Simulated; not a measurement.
# SrTl: a trial structure relaxed, part 2 of 3

The task: take a trial cell of SrTl to zero force and stress.

DFT PBE, scalar-relativistic, plane waves, PAW. Earlier steps stand in the parts before.

### Step 3. Coarse relaxation

Input file input.yaml:

```yaml
crystal:
  lattice:
    - [5.268759, 0.0, 0.0]
    - [0.0, 5.268759, 0.0]
    - [0.0, 0.0, 14.0]
  atoms:
    - { symbol: Sr, position: [0.0, 0.0, 0.5] }
    - { symbol: Tl, position: [0.5, 0.5, 0.5] }
  periodic: [true, true, false]
basis:
  ecutwfc: 420
kpoints:
  mp_grid: { grid: [4, 4, 1] }
hamiltonian:
  xc: pbe
scf:
  occupations: { method: gaussian, width: 0.1 }
  lower_state_search: "off"
output:
  forces: true
  stress: true
  eigenvalues: true
relax:
  adjacent_minimum: "off"
  f_tol: 0.04
  max_steps: 70
  cell: { stress_2d_tol: 0.16 }
```

Launch:

```bash
$ dft run input.yaml --threads 1 --pin off --max-ram 2048MiB --backend cpu --events-out ev --progress --plain --runs-dir out
```

What it wrote:

```text
Warning: crystal.periodic: the lattice vector that does not repeat stood 0.000° off the slab's normal, 14.000 Å along it as the deck builds it. The run solves the slab on a vector along the normal, 23.800 Å long, with every atom where it was (on the deck's vector they left 14.00 Å outside them, and the widest stretch free of ions among them is 0.00 Å). A fractional position that the run reports is one of the run's cell, which starts as this one, and not of the deck's: it goes into a deck with that cell's vectors. The slab on that cell runs as it stands in a deck that lists each atom with its symbol and moment, types crystal.periodic and leaves out crystal.checkpoint, crystal.saddle_side, crystal.structure_sha256, crystal.space_group, crystal.setting, crystal.reduce_to_primitive, crystal.supercell, crystal.defects and each atom's wyckoff. Where those keys changed the vectors of the plane, lay the indices of each lattice_plane and lattice_line anew on these rows. Along the normal they count this vector already. An outside_sphere can name other atoms there (type this run's as sites). In the order of the run's atom list the slab is: crystal.lattice: [[5.268759, 0.0, 0.0], [0.0, 5.268759, 0.0], [0.0, 0.0, 23.8]]; position: [0.0, 0.0, 0.2941176470588235]; position: [0.5, 0.5, 0.2941176470588235];
Warning: RAYON_NUM_THREADS=1 ignored (pool sized by the plan → 1); use --threads N
crystal.periodic: the lattice vector that does not repeat stood 0.000° off the slab's normal, 14.000 Å along it as the deck builds it. The run solves the slab on a vector along the normal, 23.800 Å long, with every atom where it was (on the deck's vector they left 14.00 Å outside them, and the widest stretch free of ions among them is 0.00 Å). A fractional position that the run reports is one of the run's cell, which starts as this one, and not of the deck's: it goes into a deck with that cell's vectors. The slab on that cell runs as it stands in a deck that lists each atom with its symbol and moment, types crystal.periodic and leaves out crystal.checkpoint, crystal.saddle_side, crystal.structure_sha256, crystal.space_group, crystal.setting, crystal.reduce_to_primitive, crystal.supercell, crystal.defects and each atom's wyckoff. Where those keys changed the vectors of the plane, lay the indices of each lattice_plane and lattice_line anew on these rows. Along the normal they count this vector already. An outside_sphere can name other atoms there (type this run's as sites). In the order of the run's atom list the slab is: crystal.lattice: [[5.268759, 0.0, 0.0], [0.0, 5.268759, 0.0], [0.0, 0.0, 23.8]]; position: [0.0, 0.0, 0.2941176470588235]; position: [0.5, 0.5, 0.2941176470588235];
Engine: dft, aarch64-unknown-linux-gnu
Pseudopotentials: kind: paw
Pseudopotential: Sr, paw, valence charge 10, recommended cutoff 420 eV (normal), Sr.paw
Pseudopotential: Tl, paw, valence charge 13, recommended cutoff 420 eV (normal), Tl.paw
Functional definition: PBE
  parameter kappa = 0.804
  parameter beta = 0.06672455060314922
  exchange = pbe_x(kappa = kappa, mu = beta*pi^2/3)
  correlation = pbe_c(beta = beta)
Crystal: 2 atoms, lattice volume = 660.684 Å³
Basis set: ecut = 420 eV, 12903 PW (Γ), exchange–correlation on 72×72×320 points (8 copies of the dense FFT grid, shifted against one another)
Bands: 16, of which v1, the nominal top of the filled ones, is band 12 counted from 1 (11 counted from 0)
Symmetry: 16 space group operations
Space group: P4/mmm (ITA 123), of the structure as read, at distance tolerance 8.7e-5 Å
k-points: 6 of 16
Non-local potential: Sr, projectors of the file, l = 0: 3, l = 1: 2, l = 2: 2
Non-local potential: Tl, projectors of the file, l = 0: 2, l = 1: 2, l = 2: 2, l = 3: 1
PAW form: soft (Blöchl's): semilocal exchange-correlation on the pseudo side does not see the compensation charge
PAW one-centre angular grid: Sr, 110 points (default); XC on 64 Gauss nodes
PAW one-centre angular grid: Tl, 590 points (default); XC on 64 Gauss nodes
Initial density: superposition of atomic densities (neutral atoms: chi_scale 0, normalization atom), corrected by the library's trained network
Initial wavefunctions: pseudopotential atomic-orbital guess
Functional: x = pbe(κ = 0.804, μ = 0.2195149727645171), c = pbe(β = 0.06672455060314922)
SCF iter   1: F=—  HF=-14987.368394 eV  |F-HF|=—  |Δ(HF+E_count)|=         —  Δρ=1.52e-3  dr2=6.70e-2  ethr=1.77e-3  ⟨swp⟩=16.0  Hψ=942  notcnv=0
preconditioner: auto → LDOS  [insulator: Δε(μ)=0.100 eV  Ē_g=4.269 eV  σ=0.100 eV  W_gap=0.52  n_scr=38 (ndim 8)  ℏωp=3.2 eV  f_vac=0.747  D(μ)=6.45/eV (n_scr^D=30)  ε∞_Penn≈1.6  β→1.0]
SCF iter   2: F=—  HF=-14987.353230 eV  |F-HF|=—  |Δ(HF+E_count)|=   1.52e-2  Δρ=5.97e-4  dr2=4.17e-3  ethr=2.91e-4  ⟨swp⟩=2.3  Hψ=182  notcnv=0  defer=1
SCF iter   3: F=—  HF=-14987.357750 eV  |F-HF|=—  |Δ(HF+E_count)|=   4.52e-3  Δρ=2.24e-4  dr2=2.03e-3  ethr=1.81e-5  ⟨swp⟩=2.8  Hψ=190  notcnv=0  defer=1
SCF iter   4: F=—  HF=-14987.358170 eV  |F-HF|=—  |Δ(HF+E_count)|=   4.20e-4  Δρ=1.76e-4  dr2=2.54e-4  ethr=8.81e-6  ⟨swp⟩=2.8  Hψ=152  notcnv=0  defer=1
SCF iter   5: F=—  HF=-14987.358130 eV  |F-HF|=—  |Δ(HF+E_count)|=   4.04e-5  Δρ=7.61e-5  dr2=5.00e-5  ethr=1.11e-6  ⟨swp⟩=2.7  Hψ=159  notcnv=0  defer=1
SCF iter   6: F=—  HF=-14987.358181 eV  |F-HF|=—  |Δ(HF+E_count)|=   5.16e-5  Δρ=4.17e-5  dr2=1.97e-5  ethr=2.17e-7  ⟨swp⟩=2.8  Hψ=184  notcnv=0  defer=1
SCF iter   7: F=—  HF=-14987.358184 eV  |F-HF|=—  |Δ(HF+E_count)|=   2.27e-6  Δρ=1.76e-5  dr2=5.92e-6  ethr=8.57e-8  ⟨swp⟩=2.7  Hψ=145  notcnv=0  defer=1
SCF iter   8: F=—  HF=-14987.358186 eV  |F-HF|=—  |Δ(HF+E_count)|=   2.06e-6  Δρ=1.08e-5  dr2=1.07e-6  ethr=2.58e-8  ⟨swp⟩=2.8  Hψ=168  notcnv=0  defer=1
SCF iter   9: F=—  HF=-14987.358186 eV  |F-HF|=—  |Δ(HF+E_count)|=   7.34e-8  Δρ=5.70e-6  dr2=1.92e-7  ethr=4.64e-9  ⟨swp⟩=2.3  Hψ=176  notcnv=0  defer=1
SCF iter  10: F=-14987.358186 eV  HF=-14987.358186 eV  |F-HF|=3.50e-8  |Δ(HF+E_count)|=   3.07e-7  Δρ=1.21e-6  dr2=7.92e-9  ethr=4.35e-10  ⟨swp⟩=11.5  Hψ=589  notcnv=0
SCF 1 converged in 10 iterations: F = -14987.358186 eV  dr2 = 7.92e-9
relax step   1: F+E_penalty+E_count = -14987.35818600 eV  Δ(F+E_penalty+E_count) = +0.000e0 eV  max|allowed force component| = 7.100e-30 eV/Å  Δτ_max = 0.0000 Å  P = -1.209 N/m  Ω = 660.684 Å³  fix = [c, alpha, beta]  reactions: c +0.000 N/m  (10 SCF iters, dr2 threshold 1.00e-7 eV, accepted)
Crystal: 2 atoms, lattice volume = 639.009 Å³
Basis set: ecut = 420 eV, 12591 PW (Γ), exchange–correlation on 72×72×320 points (8 copies of the dense FFT grid, shifted against one another)
Initial density: handed on by an earlier stage of this run
Initial wavefunctions: those handed on with the density
iter 1 solved again at ethr=4.30e-6 eV; its pass at ethr=3.10e-3 eV (dr2=9.89e-4 eV) is discarded
SCF iter   1: F=—  HF=-14987.423915 eV  |F-HF|=—  |Δ(HF+E_count)|=         —  Δρ=2.54e-4  dr2=8.53e-4  ethr=4.30e-6  ⟨swp⟩=3.5  Hψ=945  notcnv=0
preconditioner: auto → LDOS  [metal: Δε(μ)=0.158 eV  Ē_g=4.123 eV  σ=0.100 eV  W_gap=0.49  n_scr=38 (ndim 8)  ℏωp=3.3 eV  f_vac=0.753  D(μ)=8.36/eV (n_scr^D=38)  β→1.0]
SCF iter   2: F=—  HF=-14987.423719 eV  |F-HF|=—  |Δ(HF+E_count)|=   1.96e-4  Δρ=1.94e-4  dr2=3.57e-4  ethr=3.71e-6  ⟨swp⟩=2.0  Hψ=142  notcnv=0
SCF iter   3: F=—  HF=-14987.423716 eV  |F-HF|=—  |Δ(HF+E_count)|=   2.93e-6  Δρ=7.65e-5  dr2=6.96e-5  ethr=1.55e-6  ⟨swp⟩=2.3  Hψ=144  notcnv=0
SCF iter   4: F=—  HF=-14987.423788 eV  |F-HF|=—  |Δ(HF+E_count)|=   7.23e-5  Δρ=2.47e-5  dr2=1.29e-5  ethr=3.03e-7  ⟨swp⟩=2.0  Hψ=150  notcnv=0
SCF iter   5: F=—  HF=-14987.423805 eV  |F-HF|=—  |Δ(HF+E_count)|=   1.72e-5  Δρ=5.22e-6  dr2=8.44e-7  ethr=5.61e-8  ⟨swp⟩=2.5  Hψ=137  notcnv=0
SCF iter   6: F=-14987.423806 eV  HF=-14987.423806 eV  |F-HF|=1.57e-7  |Δ(HF+E_count)|=   6.53e-7  Δρ=2.84e-6  dr2=1.29e-7  ethr=8.70e-10  ⟨swp⟩=10.5  Hψ=621  notcnv=0
SCF 2 converged in 6 iterations: F = -14987.423806 eV  dr2 = 1.29e-7
relax step   2: F+E_penalty+E_count = -14987.42380620 eV  Δ(F+E_penalty+E_count) = -6.562e-2 eV  max|allowed force component| = 1.898e-29 eV/Å  Δτ_max = 0.0000 Å  P = -1.083 N/m  Ω = 639.009 Å³  energy of the carried Pulay correction = +2.792e-4 eV  fix = [c, alpha, beta]  reactions: c +0.000 N/m  (6 SCF iters, dr2 threshold 2.00e-7 eV, accepted)
Crystal: 2 atoms, lattice volume = 577.228 Å³
Basis set: ecut = 420 eV, 11307 PW (Γ), exchange–correlation on 72×72×320 points (8 copies of the dense FFT grid, shifted against one another)
iter 1 solved again at ethr=3.48e-5 eV; its pass at ethr=3.10e-3 eV (dr2=8.02e-3 eV) is discarded
SCF iter   1: F=—  HF=-14987.556896 eV  |F-HF|=—  |Δ(HF+E_count)|=         —  Δρ=8.66e-4  dr2=7.94e-3  ethr=3.48e-5  ⟨swp⟩=2.8  Hψ=961  notcnv=0
preconditioner: auto → LDOS  [metal: Δε(μ)=0.040 eV  Ē_g=10.196 eV  σ=0.100 eV  W_gap=0.22  n_scr=40 (ndim 8)  ℏωp=6.0 eV  f_vac=0.747  D(μ)=7.97/eV (n_scr^D=38)  β→1.0]
SCF iter   2: F=—  HF=-14987.555887 eV  |F-HF|=—  |Δ(HF+E_count)|=   1.01e-3  Δρ=6.87e-4  dr2=3.69e-3  ethr=3.45e-5  ⟨swp⟩=2.0  Hψ=143  notcnv=0
SCF iter   3: F=—  HF=-14987.555314 eV  |F-HF|=—  |Δ(HF+E_count)|=   5.73e-4  Δρ=2.30e-4  dr2=6.85e-4  ethr=1.60e-5  ⟨swp⟩=2.3  Hψ=152  notcnv=0
SCF iter   4: F=—  HF=-14987.555471 eV  |F-HF|=—  |Δ(HF+E_count)|=   1.57e-4  Δρ=7.76e-5  dr2=9.69e-5  ethr=2.98e-6  ⟨swp⟩=2.5  Hψ=156  notcnv=0
SCF iter   5: F=—  HF=-14987.555533 eV  |F-HF|=—  |Δ(HF+E_count)|=   6.20e-5  Δρ=2.10e-5  dr2=9.62e-6  ethr=4.21e-7  ⟨swp⟩=2.2  Hψ=154  notcnv=0
SCF iter   6: F=—  HF=-14987.555534 eV  |F-HF|=—  |Δ(HF+E_count)|=   1.43e-6  Δρ=1.15e-5  dr2=2.20e-6  ethr=4.18e-8  ⟨swp⟩=2.2  Hψ=137  notcnv=0
SCF iter   7: F=—  HF=-14987.555535 eV  |F-HF|=—  |Δ(HF+E_count)|=   3.94e-7  Δρ=5.45e-6  dr2=5.22e-7  ethr=9.58e-9  ⟨swp⟩=2.7  Hψ=155  notcnv=0
SCF iter   8: F=-14987.555535 eV  HF=-14987.555535 eV  |F-HF|=6.96e-9  |Δ(HF+E_count)|=   7.71e-8  Δρ=2.77e-6  dr2=1.05e-7  ethr=8.70e-10  ⟨swp⟩=12.0  Hψ=599  notcnv=0
SCF 3 converged in 8 iterations: F = -14987.555535 eV  dr2 = 1.05e-7
relax step   3: F+E_penalty+E_count = -14987.55553485 eV  Δ(F+E_penalty+E_count) = -1.317e-1 eV  max|allowed force component| = 1.893e-29 eV/Å  Δτ_max = 0.0000 Å  P = -0.451 N/m  Ω = 577.228 Å³  energy of the carried Pulay correction = +1.170e-3 eV  fix = [c, alpha, beta]  reactions: c +0.000 N/m  (8 SCF iters, dr2 threshold 2.00e-7 eV, accepted)
Crystal: 2 atoms, lattice volume = 538.415 Å³
Basis set: ecut = 420 eV, 10487 PW (Γ), exchange–correlation on 72×72×320 points (8 copies of the dense FFT grid, shifted against one another)
iter 1 solved again at ethr=1.97e-5 eV; its pass at ethr=3.10e-3 eV (dr2=4.54e-3 eV) is discarded
SCF iter   1: F=—  HF=-14987.569860 eV  |F-HF|=—  |Δ(HF+E_count)|=         —  Δρ=6.94e-4  dr2=4.56e-3  ethr=1.97e-5  ⟨swp⟩=3.0  Hψ=936  notcnv=0
preconditioner: auto → LDOS  [insulator: Δε(μ)=0.140 eV  Ē_g=10.555 eV  σ=0.100 eV  W_gap=0.56  n_scr=40 (ndim 8)  ℏωp=6.2 eV  f_vac=0.747  D(μ)=7.08/eV (n_scr^D=38)  ε∞_Penn≈1.3  β→1.0]
SCF iter   2: F=—  HF=-14987.569151 eV  |F-HF|=—  |Δ(HF+E_count)|=   7.09e-4  Δρ=5.51e-4  dr2=2.17e-3  ethr=1.97e-5  ⟨swp⟩=2.2  Hψ=144  notcnv=0
SCF iter   3: F=—  HF=-14987.568772 eV  |F-HF|=—  |Δ(HF+E_count)|=   3.79e-4  Δρ=1.78e-4  dr2=4.26e-4  ethr=9.45e-6  ⟨swp⟩=2.2  Hψ=142  notcnv=0
SCF iter   4: F=—  HF=-14987.568811 eV  |F-HF|=—  |Δ(HF+E_count)|=   3.87e-5  Δρ=7.20e-5  dr2=6.28e-5  ethr=1.85e-6  ⟨swp⟩=2.8  Hψ=175  notcnv=0
SCF iter   5: F=—  HF=-14987.568841 eV  |F-HF|=—  |Δ(HF+E_count)|=   3.05e-5  Δρ=2.77e-5  dr2=1.27e-5  ethr=2.73e-7  ⟨swp⟩=2.5  Hψ=171  notcnv=0
SCF iter   6: F=—  HF=-14987.568842 eV  |F-HF|=—  |Δ(HF+E_count)|=   1.85e-7  Δρ=1.49e-5  dr2=3.71e-6  ethr=5.52e-8  ⟨swp⟩=2.7  Hψ=151  notcnv=0
SCF iter   7: F=—  HF=-14987.568842 eV  |F-HF|=—  |Δ(HF+E_count)|=   1.59e-8  Δρ=5.46e-6  dr2=4.29e-7  ethr=1.61e-8  ⟨swp⟩=2.7  Hψ=153  notcnv=0
SCF iter   8: F=-14987.568842 eV  HF=-14987.568842 eV  |F-HF|=3.79e-8  |Δ(HF+E_count)|=   1.71e-7  Δρ=2.09e-6  dr2=4.50e-8  ethr=8.70e-10  ⟨swp⟩=12.5  Hψ=602  notcnv=0
SCF 4 converged in 8 iterations: F = -14987.568842 eV  dr2 = 4.50e-8
relax step   4: F+E_penalty+E_count = -14987.56884173 eV  Δ(F+E_penalty+E_count) = -1.331e-2 eV  max|allowed force component| = 1.913e-29 eV/Å  Δτ_max = 0.0000 Å  P = +0.251 N/m  Ω = 538.415 Å³  energy of the carried Pulay correction = +1.815e-3 eV  fix = [c, alpha, beta]  reactions: c +0.000 N/m  (8 SCF iters, dr2 threshold 2.00e-7 eV, accepted)
Crystal: 2 atoms, lattice volume = 548.772 Å³
Basis set: ecut = 420 eV, 10651 PW (Γ), exchange–correlation on 72×72×320 points (8 copies of the dense FFT grid, shifted against one another)
iter 1 solved again at ethr=2.02e-6 eV; its pass at ethr=3.10e-3 eV (dr2=4.65e-4 eV) is discarded
SCF iter   1: F=—  HF=-14987.572566 eV  |F-HF|=—  |Δ(HF+E_count)|=         —  Δρ=1.98e-4  dr2=3.76e-4  ethr=2.02e-6  ⟨swp⟩=3.5  Hψ=938  notcnv=0
preconditioner: auto → LDOS  [insulator: Δε(μ)=0.123 eV  Ē_g=10.603 eV  σ=0.100 eV  W_gap=0.51  n_scr=40 (ndim 8)  ℏωp=6.1 eV  f_vac=0.753  D(μ)=7.25/eV (n_scr^D=38)  ε∞_Penn≈1.3  β→1.0]
SCF iter   2: F=—  HF=-14987.572496 eV  |F-HF|=—  |Δ(HF+E_count)|=   6.99e-5  Δρ=1.55e-4  dr2=1.81e-4  ethr=1.64e-6  ⟨swp⟩=2.0  Hψ=146  notcnv=0
SCF iter   3: F=—  HF=-14987.572466 eV  |F-HF|=—  |Δ(HF+E_count)|=   2.95e-5  Δρ=4.95e-5  dr2=3.53e-5  ethr=7.87e-7  ⟨swp⟩=2.5  Hψ=156  notcnv=0
SCF iter   4: F=—  HF=-14987.572487 eV  |F-HF|=—  |Δ(HF+E_count)|=   2.13e-5  Δρ=2.20e-5  dr2=5.36e-6  ethr=1.53e-7  ⟨swp⟩=2.7  Hψ=170  notcnv=0
SCF iter   5: F=—  HF=-14987.572488 eV  |F-HF|=—  |Δ(HF+E_count)|=   9.49e-7  Δρ=7.95e-6  dr2=1.18e-6  ethr=2.33e-8  ⟨swp⟩=2.5  Hψ=165  notcnv=0
SCF iter   6: F=—  HF=-14987.572488 eV  |F-HF|=—  |Δ(HF+E_count)|=   9.41e-8  Δρ=4.58e-6  dr2=3.59e-7  ethr=5.12e-9  ⟨swp⟩=2.7  Hψ=135  notcnv=0
SCF iter   7: F=-14987.572488 eV  HF=-14987.572488 eV  |F-HF|=1.52e-9  |Δ(HF+E_count)|=   3.77e-8  Δρ=1.62e-6  dr2=4.64e-8  ethr=6.86e-10  ⟨swp⟩=10.8  Hψ=579  notcnv=0
SCF 5 converged in 7 iterations: F = -14987.572488 eV  dr2 = 4.64e-8
relax step   5: F+E_penalty+E_count = -14987.57248843 eV  Δ(F+E_penalty+E_count) = -3.647e-3 eV  max|allowed force component| = 6.311e-30 eV/Å  Δτ_max = 0.0000 Å  P = +0.035 N/m  Ω = 548.772 Å³  energy of the carried Pulay correction = +1.635e-3 eV  fix = [c, alpha, beta]  reactions: c +0.000 N/m  (7 SCF iters, dr2 threshold 1.58e-7 eV, accepted)
Initial wavefunctions: pseudopotential atomic-orbital guess (no wavefunctions were taken with the density)
iter 1 solved again at ethr=2.17e-6 eV; its pass at ethr=3.10e-3 eV (dr2=4.99e-4 eV) is discarded
SCF iter   1: F=—  HF=-14987.571381 eV  |F-HF|=—  |Δ(HF+E_count)|=         —  Δρ=6.06e-5  dr2=3.26e-6  ethr=2.17e-6  ⟨swp⟩=5.2  Hψ=1460  notcnv=0
eigensolver tolerance schedule: the retry pair's looser diagonalisation over-reported the residual by 151.91 of it (diagonalisation noise at 0.12 of the residual, at the tolerance the schedule requests for it); recorded, not acted on — ethr = c·dr2/N_el stays at c = 1.0e-1
preconditioner: auto → LDOS  [insulator: Δε(μ)=0.123 eV  Ē_g=10.583 eV  σ=0.100 eV  W_gap=0.51  n_scr=40 (ndim 8)  ℏωp=6.1 eV  f_vac=0.751  D(μ)=7.26/eV (n_scr^D=38)  ε∞_Penn≈1.3  β→1.0]
SCF iter   2: F=—  HF=-14987.571395 eV  |F-HF|=—  |Δ(HF+E_count)|=   1.41e-5  Δρ=1.55e-5  dr2=9.99e-7  ethr=1.42e-8  ⟨swp⟩=3.3  Hψ=236  notcnv=0
SCF iter   3: F=—  HF=-14987.571415 eV  |F-HF|=—  |Δ(HF+E_count)|=   1.96e-5  Δρ=4.54e-6  dr2=1.44e-7  ethr=4.34e-9  ⟨swp⟩=2.2  Hψ=143  notcnv=0
SCF iter   4: F=—  HF=-14987.571415 eV  |F-HF|=—  |Δ(HF+E_count)|=   1.66e-8  Δρ=1.18e-6  dr2=1.68e-8  ethr=6.24e-10  ⟨swp⟩=3.2  Hψ=186  notcnv=0
SCF iter   5: F=—  HF=-14987.571415 eV  |F-HF|=—  |Δ(HF+E_count)|=   3.94e-9  Δρ=7.11e-7  dr2=8.07e-9  ethr=7.30e-11  ⟨swp⟩=2.2  Hψ=153  notcnv=0
SCF iter   6: F=—  HF=-14987.571415 eV  |F-HF|=—  |Δ(HF+E_count)|=  7.66e-10  Δρ=2.45e-7  dr2=5.69e-10  ethr=3.51e-11  ⟨swp⟩=2.5  Hψ=146  notcnv=0
SCF iter   7: F=-14987.571415 eV  HF=-14987.571415 eV  |F-HF|=1.78e-10  |Δ(HF+E_count)|=  5.66e-10  Δρ=8.28e-8  dr2=8.87e-11  ethr=1.00e-12  ⟨swp⟩=10.3  Hψ=592  notcnv=0
SCF 6 converged in 7 iterations: F = -14987.571415 eV  dr2 = 8.87e-11
relax step   6: F+E_penalty+E_count = -14987.57141502 eV  Δ(F+E_penalty+E_count) = +1.073e-3 eV  max|allowed force component| = 6.311e-30 eV/Å  Δτ_max = 0.0000 Å  P = +0.029 N/m  Ω = 548.772 Å³  fix = [c, alpha, beta]  reactions: c +0.000 N/m  stress off target by 2.93e-2 N/m on what of the cell is left free  SCF on the basis re-selected at this cell (its energy is not comparable with the rows above)  (7 SCF iters)
basis re-selected at this cell: Δ(F+E_penalty+E_count) = +1.073e-3 eV, ΔP = -0.005 N/m vs the last step (what re-selecting the basis moved, of the pressure what is left beyond the Pulay correction that the steps carried, after the strain that the cell walked since its last selection, with what the two solves' SCF thresholds leave and, on support functions, any second-order correction that the steps lacked; it is no measure of the basis error at this ecutwfc). This SCF's stress stands 2.93e-2 N/m from its target on what of the cell is left free (relax.cell.stress_2d_tol is 1.60e-1 N/m) and its largest allowed force component is 6.31e-30 eV/Å (relax.f_tol is 4.00e-2 eV/Å): within both
SCF converged after 7 iterations
Free energy (F): -14987.571415 eV
Harris-Foulkes:  -14987.571415 eV  (|F-HF|=1.78e-10)
Internal energy: -14987.535110 eV  (E = F + TS)
E sigma→0 (E₀):  -14987.553263 eV
Entropy (-TS):   -0.036305 eV (-18.152 meV/atom)
Fermi energy:    -3.279522 eV
--- Per-component energies (eV) ---
  E_band       = -390.675256
  E_kinetic    = 575.075772
  E_local      = -12717.346985  (includes V_loc(G=0)·N_el)
  E_nonlocal   = 519.232732
  E_hartree    = 5923.151961
  E_xc         = -401.199302
  E_vxc        = -300.381041  (∫ρ·V_xc dr)
  E_paw        = -12858.850166  (= ΣΔE_a)
  E_vpaw       = -313.560100  (= ΣTr[D̂ρ^β])
  E_aug_tail   = 0.000033  (compensation charges beyond the density's cutoff)
  E_ewald      = 3972.400845
  E_smearing   = -0.036305  (= −TS)
  E_closure    = 0.000000  (closes the sum)
  Σ components = -14987.571415   (vs F -14987.571415, Δ=0.00e0)
--- Forces (eV/Å), atoms counted from 1 ---
  atom   1  Sr     0.00000000     0.00000000     0.00000000
  atom   2  Tl    -0.00000000    -0.00000000     0.00000000
  max |Σ_I F_I| component: 1.26e-29 eV/Å
--- 2D stress c σ (N/m, compression-positive) ---
        0.029330       0.000000       0.000000
        0.000000       0.029330       0.000000
        0.000000       0.000000       0.000000
  P = ½ c Tr σ = 0.0293 N/m
--- Band table (eV; the first three rows and the last of 6) ---
  k-point 0: bands = ["-39.9477", "-22.0494", "-21.8656", "-21.8656", "-14.8968", "-14.8668", "-14.8403", "-14.8281", "-14.8281", "-9.9757", "-3.5265", "-2.1444", "-1.8727 (-1.8727°)", "-1.4188", "-1.4188", "-0.2325"]
  k-point 1: bands = ["-39.9471", "-22.0483", "-21.8883", "-21.8688", "-14.8736", "-14.8537", "-14.8314", "-14.8273", "-14.8220", "-9.6808", "-3.9174", "-3.3902", "-2.3264", "-1.7336", "-0.6866", "-0.6562"]
  k-point 2: bands = ["-39.9466", "-22.0472", "-21.9108", "-21.8720", "-14.8502", "-14.8420", "-14.8347", "-14.8264", "-14.8027", "-9.3039", "-5.0999", "-3.2417", "-2.8364", "-1.2012", "-0.8567", "-0.0579"]
  k-point 5: bands = ["-39.9459", "-22.0441", "-21.8957", "-21.8957", "-14.9012", "-14.8489", "-14.8383", "-14.8383", "-14.7799", "-9.3193", "-3.6216", "-3.6216", "-1.8018", "-1.3903", "-1.3874", "-1.3874"]
  ° read free of the cell's end (the report's vacuum.weakly_bound_levels)
--- Relaxed structure (5 steps of the walk, 5 accepted, 1 SCFs on fresh bases) ---
  F+E_penalty+E_count = -14987.57141502 eV   max|allowed force component| = 6.311e-30 eV/Å   (the final SCF, on the basis selected at the relaxed cell)
  cell:  # Å, volume = 548.7716 Å³
    - [4.801836143561858, 2.796161078911865e-33, 0.0]
    - [2.796161078911865e-33, 4.801836143561858, 0.0]
    - [0.0, 0.0, 23.8]
  atoms:
    - { symbol: Sr, position: [6.853831511969403e-36, -6.649091675690695e-47, 0.2941176470588235] }
    - { symbol: Tl, position: [0.5, 0.5, 0.2941176470588235] }
```

Run time: 36 s. Hardware: 1 thread of Arm Neoverse V1, shared host; peak memory 0.63 GiB.

Relaxation path:

| step | energy from step 1 (eV/cell) | largest force component (eV/Å) | area (Å²) |
| --- | --- | --- | --- |
| 1 | 0.0000 | 0.0000 | 27.760 |
| 2 | -0.0656 | 0.0000 | 26.849 |
| 3 | -0.1973 | 0.0000 | 24.253 |
| 4 | -0.2107 | 0.0000 | 22.622 |
| 5 | -0.2143 | 0.0000 | 23.058 |
| 6 | -0.2132 | 0.0000 | 23.058 |

Step 1 is the start. The plane-wave basis is chosen anew at step 6, where the geometry repeats and the energy can jump. The program itself set the box along c to 23.8 Å, to cut off the images.

|  | before | after |
| --- | --- | --- |
| a (Å) | 5.269 | 4.802 |
| b (Å) | 5.269 | 4.802 |
| γ (°) | 90.0 | 90.0 |
| area (Å²/atom) | 13.88 | 11.53 |
| thickness between outermost nuclei (Å) | 0.00 | 0.00 |
| shortest distance (Å) | 3.726 | 3.395 |
| layer group | p4/mmm (No. 61) | p4/mmm (No. 61) |

[end of part 2 of 3]
